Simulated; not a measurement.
# Sb: the cost of one run

Program: an electronic-structure code. Level of theory: DFT PBE, scalar-relativistic, plane waves, PAW. These are calculated values, not measurements.

## 1. The system as given

The structure is hexagonal, space group P6_3/mmc (No. 194). The conventional cell has a = 4.132 Å, b = 4.132 Å, c = 20.729 Å, α = 90.00°, β = 90.00°, γ = 120.00°. Around Sb (site symmetry 3m) lie 6 Sb at 2.86 to 3.03 Å. Sb (site symmetry -6m2) is surrounded by 6 Sb at 2.95 Å. Sb (site symmetry 3m) has 6 Sb at 2.95 to 3.03 Å as nearest neighbours. Around Sb (site symmetry -3m) lie 6 Sb at 2.86 Å.

Structure file:

```
CELL_PARAMETERS angstrom
4.13168 0.00000 0.00000
-2.06584 3.57814 0.00000
0.00000 0.00000 20.72901
ATOMIC_POSITIONS crystal
Sb 0.66667 0.33333 0.92383
Sb 0.33333 0.66667 0.42383
Sb 0.33333 0.66667 0.07617
Sb 0.66667 0.33333 0.57617
Sb 0.00000 0.00000 0.25000
Sb 0.00000 0.00000 0.75000
Sb 0.66667 0.33333 0.33354
Sb 0.33333 0.66667 0.83354
Sb 0.33333 0.66667 0.66646
Sb 0.66667 0.33333 0.16646
Sb 0.00000 0.00000 0.00000
Sb 0.00000 0.00000 0.50000
```

Recipe of the guess: 6-connected net of one element (P6_3/mmc, No. 194). Its size is a rough estimate.

## 2. The guess as it stands, on a coarse mesh

input.yaml reads:

```yaml
crystal:
  lattice:
    - [4.13168104, 0.0, 0.0]
    - [-2.06584052, 3.57814074, 0.0]
    - [0.0, 0.0, 20.72900918]
  atoms:
    - { symbol: Sb, position: [0.66666667, 0.33333333, 0.923832] }
    - { symbol: Sb, position: [0.33333333, 0.66666667, 0.423832] }
    - { symbol: Sb, position: [0.33333333, 0.66666667, 0.076168] }
    - { symbol: Sb, position: [0.66666667, 0.33333333, 0.576168] }
    - { symbol: Sb, position: [0.0, 0.0, 0.25] }
    - { symbol: Sb, position: [0.0, 0.0, 0.75] }
    - { symbol: Sb, position: [0.66666667, 0.33333333, 0.33353999] }
    - { symbol: Sb, position: [0.33333333, 0.66666667, 0.83353999] }
    - { symbol: Sb, position: [0.33333333, 0.66666667, 0.66646001] }
    - { symbol: Sb, position: [0.66666667, 0.33333333, 0.16646001] }
    - { symbol: Sb, position: [0.0, 0.0, 0.0] }
    - { symbol: Sb, position: [0.0, 0.0, 0.5] }
basis:
  ecutwfc: 420
kpoints:
  mp_grid: { grid: [6, 6, 1] }
hamiltonian:
  xc: pbe
scf:
  occupations: { method: gaussian, width: 0.1 }
  lower_state_search: "off"
output:
  forces: true
  stress: true
  eigenvalues: true
```

On the command line:

```bash
> dft run input.yaml --threads 1 --pin off --max-ram 2560MiB --backend cpu --events-out ev --progress --plain --runs-dir out
```

Q: Estimate wall time and peak memory on 1 thread of Arm Neoverse V1, shared host.

About 14 s, with a peak of 0.59 GiB.
